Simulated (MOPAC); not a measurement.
# C2H5Cl3OZr (SMILES CC[O][Zr]([Cl])([Cl])[Cl]) at PM7-HH

Aim: the vertical ionisation energy of C2H5Cl3OZr at PM7-HH, from 2 runs. 

Program for the calculation: MOPAC 23.2.5.

1 further run of the same task is left out (it didn't finish).

## Step 1: The molecule

C2H5Cl3OZr: 12 atoms, total charge 0, spin state singlet. SMILES: `CC[O][Zr]([Cl])([Cl])[Cl]`. Geometry: optimised at PM7-HH. This is one conformer, not always the lowest.

Bond lengths: C1–C2 1.535 Å, C2–O3 1.376 Å, O3–Zr4 1.892 Å, Zr4–Cl5 2.400 Å, Zr4–Cl6 2.399 Å, Zr4–Cl7 2.400 Å, C1–H8 1.115 Å, C1–H9 1.109 Å, C1–H10 1.115 Å, C2–H11 1.116 Å, C2–H12 1.116 Å. Some angles: C1–C2–O3 108.3°, C2–O3–Zr4 173.3°, O3–Zr4–Cl5 106.9°, O3–Zr4–Cl6 105.5°, O3–Zr4–Cl7 106.9°, Cl5–Zr4–Cl6 112.1°, Cl5–Zr4–Cl7 112.8°, Cl6–Zr4–Cl7 112.1°, C1–C2–H11 111.5°, C1–C2–H12 111.5°.

## Step 2: The harmonic vibrations at PM7-HH

The input, run.mop:

```
PM7-HH THERMO(298,398,100) FORCE THREADS=1 AUX(PRECISION=6)
PM7-HH frequencies

C     -0.651282 1    -0.725660 1     1.518799 1
C      0.550772 1    -0.930394 1     0.586014 1
O      0.467869 1    -0.011458 1    -0.434956 1
Zr     0.169383 1     1.323106 1    -1.742895 1
Cl     2.083252 1     2.770718 1    -1.711551 1
Cl    -1.831723 1     2.455671 1    -1.057531 1
Cl    -0.107192 1     0.191867 1    -3.841253 1
H     -1.596553 1    -0.862697 1     0.944504 1
H     -0.617031 1    -1.449902 1     2.357673 1
H     -0.638248 1     0.313738 1     1.921025 1
H      0.531962 1    -1.939365 1     0.108338 1
H      1.515981 1    -0.735249 1     1.112177 1
```

Command:

```
$ mopac run.mop
```

run.out:

```text
MOPAC v23.2.5
PM7-HH CALCULATION RESULTS
[...]
           Empirical Formula: C2 H5 O Zr Cl3  =    12 atoms
      MOLECULAR POINT GROUP   :   Cs
[...]
 DIPOLE           X         Y         Z       TOTAL
 POINT-CHG.    -1.190    -4.625     0.001     4.776
 HYBRID         0.115     0.877    -0.000     0.884
 SUM           -1.075    -3.749     0.001     3.900
          GRADIENT NORM =   0.00929
[...]
          ZERO POINT ENERGY      42.845 KCAL/MOL
[...]
 FREQUENCY             7.73         C  1 -- C  2         +23.3% (999.0%)      0.0%
[...]
 FREQUENCY            21.16         C  1 -- C  2         +25.5% (999.0%)      0.0%
[...]
 FREQUENCY          2650.74         C  1 -- H 10         +36.9% ( 63.0%)     97.7%
[...]
 FREQUENCY          2662.40         C  1 -- H  9         +62.4% ( 82.0%)     99.6%
[...]
 FREQUENCY          2745.35         C  2 -- H 12         +49.1% ( 68.2%)     97.4%
[...]
 FREQUENCY          2849.59         C  1 -- H  9         +36.4% ( 56.5%)     98.0%
[...]
   TEMP. (K)   PARTITION FUNCTION   H.O.F.    ENTHALPY  HEAT CAPACITY ENTROPY
                                   KCAL/MOL   CAL/MOLE    CAL/K/MOL  CAL/K/MOL
 298.00  VIB.     0.1052D+07                  5427.8887    27.0120    45.7687
         ROT.     0.1392D+07                   888.2803     2.9808    31.0916
         INT.     0.1463D+13                  6316.1690    29.9928    76.8603
         TRA.     0.3654D+28                  1480.4672     4.9680    42.3580
         TOT.                     -242.707    7796.6362    34.9608   119.2183
 298.00  VIB.     0.1052D+07                  5427.8887    27.0120    45.7687
         ROT.     0.1392D+07                   888.2803     2.9808    31.0916
[...]
           FORCE CONSTANT IN CARTESIAN COORDINATES (Millidynes/A)
    ATOM   CHEMICAL       X               Y               Z
   NUMBER   SYMBOL  FORCE CONSTANT  FORCE CONSTANT  FORCE CONSTANT
      1       C        6.751305        6.552848        6.254669
      2       C        6.813120        7.911846        6.555280
      3       O        1.983005        9.278106        1.047533
      4      Zr        3.084238        4.847476        3.035870
      5      Cl        0.539099        0.130358        1.267165
      6      Cl        1.439201        0.452306        0.058744
      7      Cl        0.517727        0.137091        1.281804
      8       H        1.194170        1.449298        2.912230
      9       H        1.216932        3.728247        0.650760
     10       H        1.167957        1.417596        2.970145
[...]
 * JOB ENDED NORMALLY *
[...]
```

Wall time 0.58 s (1 thread of Arm Neoverse V1, shared host).

## Step 3: The doublet cation: a single-point energy at PM7-HH

run.mop: that of step 2 with these lines changed.

```diff
@@ -1,3 +1,3 @@
-PM7-HH THERMO(298,398,100) FORCE THREADS=1 AUX(PRECISION=6)
-PM7-HH frequencies
+PM7-HH CHARGE=1 DISP 1SCF DOUBLET THREADS=1 AUX(PRECISION=6)
+C2H5Cl3OZr
```

Command:

```
$ mopac run.mop
```

run.out, cut to the lines that bear on the results:

```text
MOPAC v23.2.5
PM7-HH CALCULATION RESULTS
[...]
           Empirical Formula: C2 H5 O Zr Cl3  =    12 atoms
      MOLECULAR POINT GROUP   :   Cs
[...]
     SCF FIELD WAS ACHIEVED
[...]
                              SUM =         -2.74507 KCAL/MOL = FINAL HEAT OF FORMATION
          TOTAL ENERGY            =      -1466.51504 EV
          ELECTRONIC ENERGY       =      -4977.84449 EV
          CORE-CORE REPULSION     =       3511.32945 EV
          COSMO AREA              =        193.51 SQUARE ANGSTROMS
          COSMO VOLUME            =        223.03 CUBIC ANGSTROMS
          IONIZATION POTENTIAL    =         14.430941 EV
          ALPHA SOMO LUMO (EV)    =        -14.469 -3.990
          BETA  SOMO LUMO (EV)    =        -14.431 -9.904
          NO. OF ALPHA ELECTRONS  =         22
          NO. OF BETA  ELECTRONS  =         21
          MOLECULAR WEIGHT        =        242.6399         POINT GROUP:  Cs
[...]
                             CARTESIAN COORDINATES
   1    C       -0.651282000    -0.725660000     1.518799000
[...]
              NET ATOMIC CHARGES AND DIPOLE CONTRIBUTIONS
  ATOM NO.   TYPE          CHARGE      No. of ELECS.   s-Pop       p-Pop       d-Pop
    1          C          -0.480420        4.4804     1.07401     3.40641
    2          C           0.067848        3.9322     1.11690     2.81525
    3          O          -0.381916        6.3819     1.76498     4.61694
    4         Zr           2.212023        1.7880     0.20491     0.05835     1.52472
    5         Cl          -0.467065        7.4671     1.99326     5.47312     0.00069
    6         Cl          -0.537697        7.5377     1.99337     5.54351     0.00082
    7         Cl          -0.463186        7.4632     1.99325     5.46924     0.00069
    8          H           0.193226        0.8068     0.80677
    9          H           0.191922        0.8081     0.80808
   10          H           0.193524        0.8065     0.80648
   11          H           0.235804        0.7642     0.76420
   12          H           0.235937        0.7641     0.76406
 DIPOLE           X         Y         Z       TOTAL
 POINT-CHG.     2.081    -8.111     7.597    11.307
 HYBRID        -0.012     0.532    -0.629     0.824
 SUM            2.069    -7.579     6.968    10.501
[...]
                    (S**2)  =    0.759777
[...]
 * JOB ENDED NORMALLY *
[...]
```

Wall time 0.04 s (1 thread of Arm Neoverse V1, shared host).

## Step 4: Outcome

Level: PM7-HH.

```
                                          quantity            value
                  run 2, PM7-HH: heat of formation  -242.7 kcal/mol
         run 2, PM7-HH: lowest harmonic wavenumber           8 cm⁻¹
        run 2, PM7-HH: highest harmonic wavenumber        2850 cm⁻¹
                  run 2, PM7-HH: zero-point energy     179.3 kJ/mol
                      doublet cation: total energy     -53.89343 Eh
        doublet cation: HOMO energy (over α and β)        -14.43 eV
        doublet cation: LUMO energy (over α and β)         -9.90 eV
                 doublet cation: dispersion energy     -7.68 kJ/mol
                 doublet cation: heat of formation    -2.7 kcal/mol
                              doublet cation: ⟨S²⟩            0.760
vertical ionisation energy (to the doublet cation)        10.406 eV
```

The vertical ionisation energy comes to 10.41 eV (1004 kJ/mol). All 30 modes (run 2, PM7-HH) are real, though the softest (8 cm⁻¹) is within numerical noise.
